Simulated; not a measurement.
# KVBrO: the cost of one run

Method: DFT PBE+U+D3(BJ), scalar-relativistic, plane waves, PAW.

1 further run of the same task is left out (set aside as unsound or not needed).

**1. The starting structure**

The structure is orthorhombic, space group Pmmn (No. 59). The conventional cell has a = 3.784 Å, b = 4.161 Å, c = 9.315 Å, α = 90.00°, β = 90.00°, γ = 90.00°. Around V (site symmetry mm2) lie 4 O at 2.18 to 2.34 Å and 2 Br at 2.79 Å. Br (site symmetry mm2) has 2 V at 2.79 Å and 5 K at 2.83 to 2.84 Å as nearest neighbours. O (site symmetry mm2) is surrounded by 4 V at 2.18 to 2.34 Å and 1 K at 3.06 Å. Around K (site symmetry mm2) lie 5 Br at 2.83 to 2.84 Å and 1 O at 3.06 Å and 2 V at 3.18 Å.

As a file:

```xyz
8
Lattice="3.7840 0.0000 0.0000 0.0000 4.1614 0.0000 0.0000 0.0000 9.3152" Properties=species:S:1:pos:R:3 pbc="T T T"
V     1.8920    2.0807    1.0091
V     0.0000    0.0000    8.3061
Br    0.0000    2.0807    3.0595
Br    1.8920    0.0000    6.2557
O     0.0000    2.0807    8.9554
O     1.8920    0.0000    0.3598
K     0.0000    2.0807    5.8996
K     1.8920    0.0000    3.4156
```

**2. 2 K put on empty site 1 of 1 host cells, relaxed**

Input file input.yaml:

```yaml
crystal:
  lattice:
    - [3.7839592932, 0.0, 0.0]
    - [0.0, 4.1613957194, 0.0]
    - [0.0, 0.0, 9.3152132937]
  atoms:
    - { symbol: V, position: [0.5, 0.5, 0.1083258733], spin: 2.47 }
    - { symbol: V, position: [0.0, 0.0, 0.8916741267], spin: 2.47 }
    - { symbol: Br, position: [0.0, 0.5, 0.3284422004] }
    - { symbol: Br, position: [0.5, 0.0, 0.6715577996] }
    - { symbol: O, position: [0.0, 0.5, 0.9613748149] }
    - { symbol: O, position: [0.5, 0.0, 0.0386251851] }
    - { symbol: K, position: [0.0, 0.5, 0.6333333333] }
    - { symbol: K, position: [0.5, 0.0, 0.3666666667] }
basis:
  ecutwfc: 420
kpoints:
  mp_grid: { grid: [6, 4, 2] }
hamiltonian:
  xc: pbe
  dispersion: d3bj
  hubbard: { sites: [{ species: V, l: d, u_eff: 3.25 }] }
scf:
  occupations: { method: gaussian, width: 0.1 }
output:
  forces: true
  stress: true
  eigenvalues: true
  populations: true
magnetization:
  spin_polarized: true
relax:
  adjacent_minimum: "off"
  f_tol: 0.0325
  max_steps: 70
  cell: { stress_tol: 0.24 }
```

The run is started by

```sh
> dft run input.yaml --threads 2 --pin off --max-ram 5120MiB --backend cpu --events-out ev --progress --plain --runs-dir out
```

Q: Estimate wall time and peak memory on 2 threads of Intel Xeon 6975P-C (Granite Rapids), shared host.

About 73 s, with a peak of 0.81 GiB.
